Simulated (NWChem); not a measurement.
Species: C₃H₇O cation; SMILES CC(C)=[OH+]

Results from NWChem. Pople sets run with spherical d functions. STO-3G and 3-21G are far too small for this property and stand as cheap habits. The geometry was optimised at PBE0/def2-SVP. Field at 589 nm.

Q: Order these runs by computing time, cheapest first, and give rough ratios: B3LYP/STO-3G; B3LYP/6-31G*; B3LYP/def2-SVPD.

A: B3LYP/STO-3G (1), B3LYP/6-31G* (4), B3LYP/def2-SVPD (10). Ratios are rough, from one shared machine; the cheapest took around 12 core-seconds (rough). What differs between the cheapest and the dearest: isotropic polarisability (bohr³) 21.2 → 38.9; anisotropy (bohr³) 12.9 → 13.1.
